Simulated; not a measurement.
# Te3As2: one candidate structure, part 2 of 3

Where does Te3As2 go from the start given, Mg3P2 type (Pn-3m, No. 224)?

DFT PBE, scalar-relativistic, plane waves, PAW. The steps go on from the part before.

## Step 3: Relaxing cell and atoms

The input, input.yaml:

```yaml
crystal:
  lattice:
    - [6.7317966474, 0.0, 0.0]
    - [0.0, 6.7317966474, 0.0]
    - [0.0, 0.0, 6.7317966474]
  atoms:
    - { symbol: Te, position: [0.0, 0.5, 0.5] }
    - { symbol: Te, position: [0.0, 0.5, 0.0] }
    - { symbol: Te, position: [0.5, 0.0, 0.5] }
    - { symbol: Te, position: [0.0, 0.0, 0.5] }
    - { symbol: Te, position: [0.5, 0.0, 0.0] }
    - { symbol: Te, position: [0.5, 0.5, 0.0] }
    - { symbol: As, position: [0.25, 0.25, 0.25] }
    - { symbol: As, position: [0.25, 0.75, 0.75] }
    - { symbol: As, position: [0.75, 0.75, 0.25] }
    - { symbol: As, position: [0.75, 0.25, 0.75] }
basis:
  ecutwfc: 420
kpoints:
  mp_grid: { grid: [6, 6, 6] }
hamiltonian:
  xc: pbe
scf:
  occupations: { method: gaussian, width: 0.1 }
output:
  forces: true
  stress: true
  eigenvalues: true
relax:
  adjacent_minimum: "off"
  f_tol: 0.01
  max_steps: 80
  cell: { stress_tol: 0.05 }
```

The run is started by

```bash
$ dft run input.yaml --threads 1 --pin off --max-ram 2560MiB --backend cpu --events-out ev --progress --plain --runs-dir out
```

The program printed:

```text
Warning: RAYON_NUM_THREADS=1 ignored (pool sized by the plan → 1); use --threads N
Engine: dft, x86_64-unknown-linux-gnu
Pseudopotentials: kind: paw
Pseudopotential: Te, paw, valence charge 16, recommended cutoff 420 eV (normal), Te.paw
Pseudopotential: As, paw, valence charge 15, recommended cutoff 420 eV (normal), As.paw
Functional definition: PBE
  parameter kappa = 0.804
  parameter beta = 0.06672455060314922
  exchange = pbe_x(kappa = kappa, mu = beta*pi^2/3)
  correlation = pbe_c(beta = beta)
Crystal: 10 atoms, lattice volume = 305.065 Å³
Basis set: ecut = 420 eV, 6031 PW (Γ), exchange–correlation on 90×90×90 points (8 copies of the dense FFT grid, shifted against one another)
Bands: 94, of which v1, the nominal top of the filled ones, is band 78 counted from 1 (77 counted from 0)
Symmetry: 48 space group operations
Space group: Pn-3m (ITA 224), of the structure as read, at distance tolerance 6.7e-5 Å
k-points: 20 of 216
Non-local potential: Te, projectors of the file, l = 0: 2, l = 1: 2, l = 2: 2, l = 3: 2
Non-local potential: As, projectors of the file, l = 0: 2, l = 1: 2, l = 2: 3, l = 3: 1
PAW form: soft (Blöchl's): semilocal exchange-correlation on the pseudo side does not see the compensation charge
PAW one-centre angular grid: Te, 590 points (default); XC on 64 Gauss nodes
PAW one-centre angular grid: As, 590 points (default); XC on 64 Gauss nodes
Initial density: superposition of atomic densities (neutral atoms: chi_scale 0, normalization atom), corrected by the library's trained network
Initial wavefunctions: pseudopotential atomic-orbital guess
Functional: x = pbe(κ = 0.804, μ = 0.2195149727645171), c = pbe(β = 0.06672455060314922)
SCF iter   1: F=—  HF=-61301.004231 eV  |F-HF|=—  |Δ(HF+E_count)|=         —  Δρ=2.11e-3  dr2=2.43e-2  ethr=1.77e-3  ⟨swp⟩=8.2  Hψ=7618  notcnv=0  defer=4
preconditioner: auto → LDOS  [metal: Δε(μ)=0.035 eV  Ē_g=8.630 eV  σ=0.100 eV  W_gap=0.20  n_scr=80 (ndim 8)  ℏωp=15.9 eV  f_vac=0.128  D(μ)=3.17/eV (n_scr^D=18)  β→1.0]
SCF iter   2: F=—  HF=-61301.004927 eV  |F-HF|=—  |Δ(HF+E_count)|=   6.96e-4  Δρ=1.22e-3  dr2=9.22e-3  ethr=1.56e-5  ⟨swp⟩=2.0  Hψ=3786  notcnv=0  defer=76
SCF iter   3: F=—  HF=-61301.001616 eV  |F-HF|=—  |Δ(HF+E_count)|=   3.31e-3  Δρ=1.59e-4  dr2=1.17e-4  ethr=5.91e-6  ⟨swp⟩=2.0  Hψ=3286  notcnv=0  defer=76
SCF iter   4: F=—  HF=-61301.001743 eV  |F-HF|=—  |Δ(HF+E_count)|=   1.27e-4  Δρ=5.53e-5  dr2=9.18e-6  ethr=7.51e-8  ⟨swp⟩=2.0  Hψ=2693  notcnv=0  defer=76
SCF iter   5: F=—  HF=-61301.001705 eV  |F-HF|=—  |Δ(HF+E_count)|=   3.82e-5  Δρ=1.47e-5  dr2=6.08e-7  ethr=5.88e-9  ⟨swp⟩=2.0  Hψ=3286  notcnv=0  defer=76
SCF iter   6: F=-61301.001706 eV  HF=-61301.001706 eV  |F-HF|=1.05e-7  |Δ(HF+E_count)|=   1.14e-6  Δρ=4.46e-6  dr2=6.25e-8  ethr=6.41e-11  ⟨swp⟩=11.3  Hψ=9358  notcnv=0
SCF 1 converged in 6 iterations: F = -61301.001706 eV  dr2 = 6.25e-8
relax step   1: F+E_penalty+E_count = -61301.00170586 eV  Δ(F+E_penalty+E_count) = +0.000e0 eV  max|allowed force component| = 1.503e-18 eV/Å  Δτ_max = 0.0000 Å  P = +3.947 GPa  Ω = 305.065 Å³  (6 SCF iters, dr2 threshold 1.00e-7 eV, accepted)
Crystal: 10 atoms, lattice volume = 349.645 Å³
Basis set: ecut = 420 eV, 6859 PW (Γ), exchange–correlation on 90×90×90 points (8 copies of the dense FFT grid, shifted against one another)
Initial density: handed on by an earlier stage of this run
Initial wavefunctions: those handed on with the density
iter 1 solved again at ethr=6.57e-5 eV; its pass at ethr=3.10e-3 eV (dr2=1.02e-1 eV) is discarded
SCF iter   1: F=—  HF=-61301.135798 eV  |F-HF|=—  |Δ(HF+E_count)|=         —  Δρ=3.29e-3  dr2=1.04e-1  ethr=6.57e-5  ⟨swp⟩=1.2  Hψ=10009  notcnv=0
preconditioner: auto → LDOS  [metal: Δε(μ)=0.015 eV  Ē_g=8.064 eV  σ=0.100 eV  W_gap=0.08  n_scr=80 (ndim 8)  ℏωp=14.9 eV  f_vac=0.169  D(μ)=3.52/eV (n_scr^D=18)  β→1.0]
SCF iter   2: F=—  HF=-61301.126713 eV  |F-HF|=—  |Δ(HF+E_count)|=   9.08e-3  Δρ=2.24e-3  dr2=4.94e-2  ethr=6.57e-5  ⟨swp⟩=2.0  Hψ=2909  notcnv=0
SCF iter   3: F=—  HF=-61301.114788 eV  |F-HF|=—  |Δ(HF+E_count)|=   1.19e-2  Δρ=3.34e-4  dr2=9.39e-4  ethr=3.16e-5  ⟨swp⟩=2.0  Hψ=2846  notcnv=0
SCF iter   4: F=—  HF=-61301.114459 eV  |F-HF|=—  |Δ(HF+E_count)|=   3.29e-4  Δρ=7.53e-5  dr2=2.22e-5  ethr=6.02e-7  ⟨swp⟩=2.0  Hψ=2852  notcnv=0
SCF iter   5: F=-61301.114446 eV  HF=-61301.114446 eV  |F-HF|=2.52e-7  |Δ(HF+E_count)|=   1.34e-5  Δρ=1.53e-5  dr2=8.86e-7  ethr=6.41e-10  ⟨swp⟩=5.5  Hψ=9773  notcnv=0
SCF 2 converged in 5 iterations: F = -61301.114446 eV  dr2 = 8.86e-7
relax step   2: F+E_penalty+E_count = -61301.11444633 eV  Δ(F+E_penalty+E_count) = -1.127e-1 eV  max|allowed force component| = 5.132e-18 eV/Å  Δτ_max = 0.0000 Å  P = -2.350 GPa  Ω = 349.645 Å³  energy of the carried Pulay correction = -5.971e-3 eV  (5 SCF iters, dr2 threshold 1.00e-6 eV, accepted)
Crystal: 10 atoms, lattice volume = 331.564 Å³
Basis set: ecut = 420 eV, 6451 PW (Γ), exchange–correlation on 90×90×90 points (8 copies of the dense FFT grid, shifted against one another)
iter 1 solved again at ethr=7.34e-6 eV; its pass at ethr=3.10e-3 eV (dr2=1.15e-2 eV) is discarded
SCF iter   1: F=—  HF=-61301.275618 eV  |F-HF|=—  |Δ(HF+E_count)|=         —  Δρ=1.16e-3  dr2=1.17e-2  ethr=7.34e-6  ⟨swp⟩=2.1  Hψ=9423  notcnv=0
preconditioner: auto → LDOS  [metal: Δε(μ)=0.018 eV  Ē_g=8.274 eV  σ=0.100 eV  W_gap=0.10  n_scr=80 (ndim 8)  ℏωp=15.3 eV  f_vac=0.149  D(μ)=3.43/eV (n_scr^D=18)  β→1.0]
SCF iter   2: F=—  HF=-61301.274245 eV  |F-HF|=—  |Δ(HF+E_count)|=   1.37e-3  Δρ=7.21e-4  dr2=4.60e-3  ethr=7.34e-6  ⟨swp⟩=2.0  Hψ=2813  notcnv=0
SCF iter   3: F=—  HF=-61301.273052 eV  |F-HF|=—  |Δ(HF+E_count)|=   1.19e-3  Δρ=1.09e-4  dr2=9.05e-5  ethr=2.95e-6  ⟨swp⟩=2.0  Hψ=2845  notcnv=0
SCF iter   4: F=—  HF=-61301.273002 eV  |F-HF|=—  |Δ(HF+E_count)|=   4.99e-5  Δρ=2.28e-5  dr2=2.08e-6  ethr=5.80e-8  ⟨swp⟩=2.0  Hψ=2849  notcnv=0
SCF iter   5: F=-61301.273001 eV  HF=-61301.273001 eV  |F-HF|=2.44e-8  |Δ(HF+E_count)|=   1.44e-6  Δρ=5.45e-6  dr2=1.07e-7  ethr=6.41e-10  ⟨swp⟩=7.0  Hψ=7894  notcnv=0
SCF 3 converged in 5 iterations: F = -61301.273001 eV  dr2 = 1.07e-7
relax step   3: F+E_penalty+E_count = -61301.27300096 eV  Δ(F+E_penalty+E_count) = -1.586e-1 eV  max|allowed force component| = 5.631e-18 eV/Å  Δτ_max = 0.0000 Å  P = -0.321 GPa  Ω = 331.564 Å³  energy of the carried Pulay correction = -3.650e-3 eV  (5 SCF iters, dr2 threshold 1.00e-6 eV, accepted)
Crystal: 10 atoms, lattice volume = 328.876 Å³
iter 1 solved again at ethr=3.18e-7 eV; its pass at ethr=3.10e-3 eV (dr2=4.97e-4 eV) is discarded
SCF iter   1: F=—  HF=-61301.275876 eV  |F-HF|=—  |Δ(HF+E_count)|=         —  Δρ=1.87e-4  dr2=2.96e-4  ethr=3.18e-7  ⟨swp⟩=3.0  Hψ=8119  notcnv=0
preconditioner: auto → LDOS  [metal: Δε(μ)=0.013 eV  Ē_g=8.307 eV  σ=0.100 eV  W_gap=0.07  n_scr=80 (ndim 8)  ℏωp=15.3 eV  f_vac=0.150  D(μ)=3.39/eV (n_scr^D=18)  β→1.0]
SCF iter   2: F=—  HF=-61301.275843 eV  |F-HF|=—  |Δ(HF+E_count)|=   3.27e-5  Δρ=1.14e-4  dr2=1.15e-4  ethr=1.90e-7  ⟨swp⟩=2.1  Hψ=2563  notcnv=0
SCF iter   3: F=—  HF=-61301.275786 eV  |F-HF|=—  |Δ(HF+E_count)|=   5.73e-5  Δρ=1.93e-5  dr2=2.92e-6  ethr=7.39e-8  ⟨swp⟩=2.0  Hψ=2845  notcnv=0
SCF iter   4: F=-61301.275785 eV  HF=-61301.275785 eV  |F-HF|=3.41e-8  |Δ(HF+E_count)|=   1.47e-6  Δρ=4.12e-6  dr2=5.95e-8  ethr=1.65e-10  ⟨swp⟩=5.0  Hψ=9203  notcnv=0
SCF 4 converged in 4 iterations: F = -61301.275785 eV  dr2 = 5.95e-8
relax step   4: F+E_penalty+E_count = -61301.27578457 eV  Δ(F+E_penalty+E_count) = -2.784e-3 eV  max|allowed force component| = 2.891e-18 eV/Å  Δτ_max = 0.0000 Å  P = +0.034 GPa  Ω = 328.876 Å³  energy of the carried Pulay correction = -3.293e-3 eV  (4 SCF iters, dr2 threshold 2.57e-7 eV, accepted)
Basis set: ecut = 420 eV, 6451 PW (Γ), exchange–correlation on 96×96×96 points (8 copies of the dense FFT grid, shifted against one another)
Initial wavefunctions: pseudopotential atomic-orbital guess (no wavefunctions were taken with the density)
iter 1 solved again at ethr=1.50e-7 eV; its pass at ethr=3.10e-3 eV (dr2=2.34e-4 eV) is discarded
SCF iter   1: F=—  HF=-61301.269662 eV  |F-HF|=—  |Δ(HF+E_count)|=         —  Δρ=2.86e-4  dr2=8.99e-6  ethr=1.50e-7  ⟨swp⟩=3.7  Hψ=12003  notcnv=0
preconditioner: auto → LDOS  [metal: Δε(μ)=0.012 eV  Ē_g=8.308 eV  σ=0.100 eV  W_gap=0.07  n_scr=80 (ndim 8)  ℏωp=15.3 eV  f_vac=0.149  D(μ)=3.38/eV (n_scr^D=18)  β→1.0]
SCF iter   2: F=—  HF=-61301.278929 eV  |F-HF|=—  |Δ(HF+E_count)|=   9.27e-3  Δρ=2.12e-5  dr2=1.48e-6  ethr=5.76e-9  ⟨swp⟩=3.0  Hψ=3706  notcnv=0
SCF iter   3: F=—  HF=-61301.278917 eV  |F-HF|=—  |Δ(HF+E_count)|=   1.19e-5  Δρ=1.15e-5  dr2=2.92e-7  ethr=9.46e-10  ⟨swp⟩=2.0  Hψ=3446  notcnv=0
SCF iter   4: F=—  HF=-61301.278927 eV  |F-HF|=—  |Δ(HF+E_count)|=   1.05e-5  Δρ=3.56e-6  dr2=4.37e-8  ethr=1.87e-10  ⟨swp⟩=2.0  Hψ=2846  notcnv=0
SCF iter   5: F=—  HF=-61301.278928 eV  |F-HF|=—  |Δ(HF+E_count)|=   8.08e-7  Δρ=1.30e-6  dr2=1.12e-8  ethr=2.80e-11  ⟨swp⟩=3.0  Hψ=3736  notcnv=0
SCF iter   6: F=—  HF=-61301.278928 eV  |F-HF|=—  |Δ(HF+E_count)|=   2.09e-8  Δρ=1.53e-7  dr2=1.08e-10  ethr=7.15e-12  ⟨swp⟩=3.0  Hψ=3503  notcnv=0
SCF iter   7: F=-61301.278928 eV  HF=-61301.278928 eV  |F-HF|=3.64e-11  |Δ(HF+E_count)|=  2.40e-10  Δρ=2.64e-8  dr2=2.57e-12  ethr=1.00e-12  ⟨swp⟩=6.5  Hψ=6287  notcnv=0
SCF 5 converged in 7 iterations: F = -61301.278928 eV  dr2 = 2.57e-12
relax step   5: F+E_penalty+E_count = -61301.27892811 eV  Δ(F+E_penalty+E_count) = -3.144e-3 eV  max|allowed force component| = 3.007e-18 eV/Å  Δτ_max = 0.0000 Å  P = +0.032 GPa  Ω = 328.876 Å³  stress off target by 3.25e-2 GPa  SCF on the basis re-selected at this cell (its energy is not comparable with the rows above)  (7 SCF iters)
basis re-selected at this cell: Δ(F+E_penalty+E_count) = -3.144e-3 eV, ΔP = -0.002 GPa vs the last step (what re-selecting the basis moved, of the pressure what is left beyond the Pulay correction that the steps carried, after the strain that the cell walked since its last selection, with what the two solves' SCF thresholds leave and, on support functions, any second-order correction that the steps lacked; it is no measure of the basis error at this ecutwfc). The dense FFT grid was sized anew with the basis: this SCF ran on 48×48×48 points, the steps before it on 45×45×45, so part of this shift can come from that change (see relax.cell in the input reference). This SCF's stress stands 3.25e-2 GPa from its target on what of the cell is left free (relax.cell.stress_tol is 5.00e-2 GPa) and its largest allowed force component is 3.01e-18 eV/Å (relax.f_tol is 1.00e-2 eV/Å): within both
SCF converged after 7 iterations
Free energy (F): -61301.278928 eV
Harris-Foulkes:  -61301.278928 eV  (|F-HF|=3.64e-11)
Internal energy: -61301.262018 eV  (E = F + TS)
E sigma→0 (E₀):  -61301.270473 eV
Entropy (-TS):   -0.016910 eV (-1.691 meV/atom)
Fermi energy:    7.618692 eV
--- Per-component energies (eV) ---
  E_band       = -2803.132323
  E_kinetic    = 1483.352455
  E_local      = -16843.573026  (includes V_loc(G=0)·N_el)
  E_nonlocal   = -4547.991436
  E_hartree    = 9689.365918
  E_xc         = -1058.347713
  E_vxc        = -935.168356  (∫ρ·V_xc dr)
  E_paw        = -35306.401048  (= ΣΔE_a)
  E_vpaw       = -1338.482680  (= ΣTr[D̂ρ^β])
  E_aug_tail   = -0.001143  (compensation charges beyond the density's cutoff)
  E_ewald      = -14717.666026
  E_smearing   = -0.016910  (= −TS)
  E_closure    = 0.000000  (closes the sum)
  Σ components = -61301.278928   (vs F -61301.278928, Δ=0.00e0)
--- Forces (eV/Å), atoms counted from 1 ---
  atom   1  Te     0.00000000     0.00000000     0.00000000
  atom   2  Te     0.00000000    -0.00000000    -0.00000000
  atom   3  Te     0.00000000     0.00000000     0.00000000
  atom   4  Te    -0.00000000    -0.00000000    -0.00000000
  atom   5  Te    -0.00000000    -0.00000000    -0.00000000
  atom   6  Te    -0.00000000     0.00000000     0.00000000
  atom   7  As     0.00000000     0.00000000     0.00000000
  atom   8  As     0.00000000    -0.00000000     0.00000000
  atom   9  As     0.00000000     0.00000000     0.00000000
  atom  10  As    -0.00000000     0.00000000     0.00000000
  max |Σ_I F_I| component: 2.60e-18 eV/Å
--- Stress (GPa, compression-positive) ---
        0.032491       0.000000       0.000000
        0.000000       0.032491      -0.000000
        0.000000      -0.000000       0.032491
  P = ⅓ Tr σ = 0.0325 GPa (0.325 kbar)
--- Band table (eV; the first three rows and the last of 20) ---
  k-point 0: bands = ["-29.5736", "-29.5664", "-29.5664", "-29.5591", "-29.5591", "-29.5591", "-29.5584", "-29.5584", "-29.5584", "-29.5488", "-29.5488", "-29.5362", "-29.5265", "-29.5265", "-29.5265", "-29.5262", "-29.5262", "-29.5262", "-29.5261", "-29.5261", "-29.5261", "-29.5252", "-29.5252", "-29.5252", "-29.5210", "-29.5148", "-29.5148", "-29.5102", "-29.5102", "-29.5090", "-28.5775", "-28.5775", "-28.5770", "-28.5770", "-28.5770", "-28.5767", "-28.5767", "-28.5767", "-28.4881", "-28.4881", "-28.4878", "-28.4878", "-28.4878", "-28.4877", "-28.4877", "-28.4877", "-28.4598", "-28.4595", "-28.4595", "-28.4595", "-6.0044", "-4.2746", "-4.2746", "-3.3656", "-3.3656", "-3.3656", "-2.8383", "-2.8383", "-2.4583", "-0.4172", "2.0363", "2.0363", "2.0363", "3.5973", "3.5973", "3.5973", "4.3815", "4.3815", "4.3815", "5.7963", "5.7963", "5.7963", "6.0794", "6.0794", "6.0794", "6.4767", "8.2865", "8.2865", "8.4548", "8.4548", "8.4548", "9.2556", "9.2556", "9.2556", "10.2198", "10.2198", "10.2198", "10.4441", "10.4441", "10.4441", "10.9288", "12.6797", "12.6797", "12.6797"]
  k-point 1: bands = ["-29.5728", "-29.5666", "-29.5650", "-29.5591", "-29.5590", "-29.5590", "-29.5585", "-29.5584", "-29.5584", "-29.5497", "-29.5481", "-29.5370", "-29.5265", "-29.5265", "-29.5265", "-29.5263", "-29.5263", "-29.5261", "-29.5261", "-29.5261", "-29.5261", "-29.5253", "-29.5253", "-29.5253", "-29.5208", "-29.5153", "-29.5147", "-29.5107", "-29.5102", "-29.5093", "-28.5775", "-28.5775", "-28.5770", "-28.5770", "-28.5770", "-28.5768", "-28.5767", "-28.5767", "-28.4880", "-28.4880", "-28.4878", "-28.4878", "-28.4878", "-28.4877", "-28.4877", "-28.4877", "-28.4598", "-28.4595", "-28.4595", "-28.4595", "-5.9386", "-4.5564", "-4.2062", "-3.3632", "-3.3632", "-3.1240", "-2.9836", "-2.8336", "-2.3805", "-0.5778", "2.0435", "2.0435", "2.3450", "3.4178", "3.4178", "3.7613", "4.5124", "4.5890", "4.5890", "5.5087", "5.5087", "5.6618", "5.7556", "6.5413", "6.5413", "6.9262", "7.0836", "8.2199", "8.3386", "8.3386", "8.7685", "9.3134", "9.3408", "9.3408", "9.9192", "9.9192", "10.2116", "10.2454", "10.3491", "10.3491", "11.1433", "12.8616", "12.9768", "13.0373"]
  k-point 2: bands = ["-29.5709", "-29.5674", "-29.5614", "-29.5590", "-29.5587", "-29.5587", "-29.5586", "-29.5583", "-29.5583", "-29.5525", "-29.5460", "-29.5395", "-29.5265", "-29.5265", "-29.5264", "-29.5264", "-29.5264", "-29.5262", "-29.5262", "-29.5262", "-29.5260", "-29.5254", "-29.5254", "-29.5254", "-29.5199", "-29.5167", "-29.5141", "-29.5120", "-29.5102", "-29.5097", "-28.5774", "-28.5773", "-28.5771", "-28.5769", "-28.5769", "-28.5769", "-28.5768", "-28.5768", "-28.4880", "-28.4880", "-28.4879", "-28.4878", "-28.4878", "-28.4878", "-28.4877", "-28.4877", "-28.4597", "-28.4596", "-28.4595", "-28.4595", "-5.7438", "-5.0162", "-4.0068", "-3.3584", "-3.3584", "-3.3224", "-2.8851", "-2.8239", "-2.0492", "-0.9881", "2.0533", "2.0533", "3.1680", "3.2172", "3.2172", "4.1658", "4.6070", "4.6070", "4.8595", "5.1678", "5.6215", "5.6723", "5.6723", "5.6765", "7.0449", "7.0449", "7.2871", "7.9363", "8.0899", "8.0899", "8.3763", "9.2533", "9.2533", "9.6105", "9.6105", "9.7264", "9.8359", "10.1761", "10.2074", "10.2074", "11.7225", "13.1127", "13.2078", "13.6985"]
  k-point 19: bands = ["-29.5587", "-29.5584", "-29.5584", "-29.5580", "-29.5580", "-29.5574", "-29.5552", "-29.5552", "-29.5552", "-29.5551", "-29.5551", "-29.5551", "-29.5268", "-29.5268", "-29.5268", "-29.5266", "-29.5266", "-29.5266", "-29.5262", "-29.5262", "-29.5262", "-29.5258", "-29.5258", "-29.5258", "-29.5150", "-29.5150", "-29.5150", "-29.5149", "-29.5149", "-29.5149", "-28.5772", "-28.5772", "-28.5772", "-28.5771", "-28.5771", "-28.5771", "-28.5767", "-28.5767", "-28.4880", "-28.4880", "-28.4880", "-28.4880", "-28.4880", "-28.4875", "-28.4875", "-28.4875", "-28.4597", "-28.4597", "-28.4597", "-28.4594", "-4.8304", "-4.8304", "-4.8304", "-3.8870", "-3.8870", "-3.8870", "-3.3596", "-1.3864", "-1.3864", "-1.3864", "3.0117", "3.4515", "3.4515", "3.4515", "3.7562", "3.7562", "4.3431", "4.3431", "4.3431", "5.2337", "5.2337", "5.2337", "5.7954", "5.7954", "6.7330", "6.7330", "6.7330", "7.0601", "7.0601", "7.0601", "7.3067", "9.9082", "9.9082", "9.9082", "10.0455", "10.0455", "10.1638", "10.1638", "10.1638", "10.2751", "13.0926", "13.6896", "13.6896", "13.6896"]
--- Relaxed structure (4 steps of the walk, 4 accepted, 1 SCFs on fresh bases) ---
  F+E_penalty+E_count = -61301.27892811 eV   max|allowed force component| = 3.007e-18 eV/Å   (the final SCF, on the basis selected at the relaxed cell)
  cell:  # Å, volume = 328.8758 Å³
    - [6.902566825892196, -2.6561783816340623e-33, 3.2098832406453945e-35]
    - [4.253095293855146e-34, 6.902566825892196, 2.8888949165808538e-34]
    - [-2.2469182684517753e-34, 2.8888949165808538e-34, 6.902566825892196]
  atoms:
    - { symbol: Te, position: [-3.256329467560299e-34, 0.5, 0.5] }
    - { symbol: Te, position: [-5.637630734877553e-35, 0.5, -2.8808560570338e-34] }
    - { symbol: Te, position: [0.5, 2.5968290444216514e-34, 0.5] }
    - { symbol: Te, position: [-9.616132269007986e-35, 2.4060993828603425e-34, 0.5] }
    - { symbol: Te, position: [0.5, -3.876058844815275e-34, 4.717783858059133e-34] }
    - { symbol: Te, position: [0.5, 0.5, 1.7296051145100742e-35] }
    - { symbol: As, position: [0.25, 0.25, 0.25] }
    - { symbol: As, position: [0.25, 0.7499999999999999, 0.7499999999999999] }
    - { symbol: As, position: [0.7499999999999999, 0.7499999999999999, 0.25] }
    - { symbol: As, position: [0.7499999999999999, 0.25, 0.7499999999999999] }
```

Run time: 1.7 min. Hardware: 1 thread of Intel Xeon 6975P-C (Granite Rapids), shared host; peak memory 0.85 GiB.

Step by step:

| step | energy from step 1 (eV/cell) | largest force component (eV/Å) | pressure (GPa) | volume (Å³) |
| --- | --- | --- | --- | --- |
| 1 | 0.0000 | 0.0000 | 3.95 | 305.07 |
| 2 | -0.1127 | 0.0000 | -2.35 | 349.65 |
| 3 | -0.2713 | 0.0000 | -0.32 | 331.56 |
| 4 | -0.2741 | 0.0000 | 0.03 | 328.88 |
| 5 | -0.2772 | 0.0000 | 0.03 | 328.88 |

Step 1 is the start. Step 5 repeats the geometry before it on a plane-wave basis chosen anew for that cell, so its energy need not be comparable with the rows above.

|  | before | after | change |
| --- | --- | --- | --- |
| a (Å) | 6.732 | 6.903 | +2.5 % |
| b (Å) | 6.732 | 6.903 | +2.5 % |
| c (Å) | 6.732 | 6.903 | +2.5 % |
| volume (Å³/atom) | 30.51 | 32.89 | +7.8 % |
| shortest distance (Å) | 2.915 | 2.989 | +2.5 % |
| space group (0.01 Å) | Pn-3m | Pn-3m | same |

The run keeps the 48 symmetry operations of the start, so it could not have lowered the symmetry.

(Part 2 of 3 ends here.)
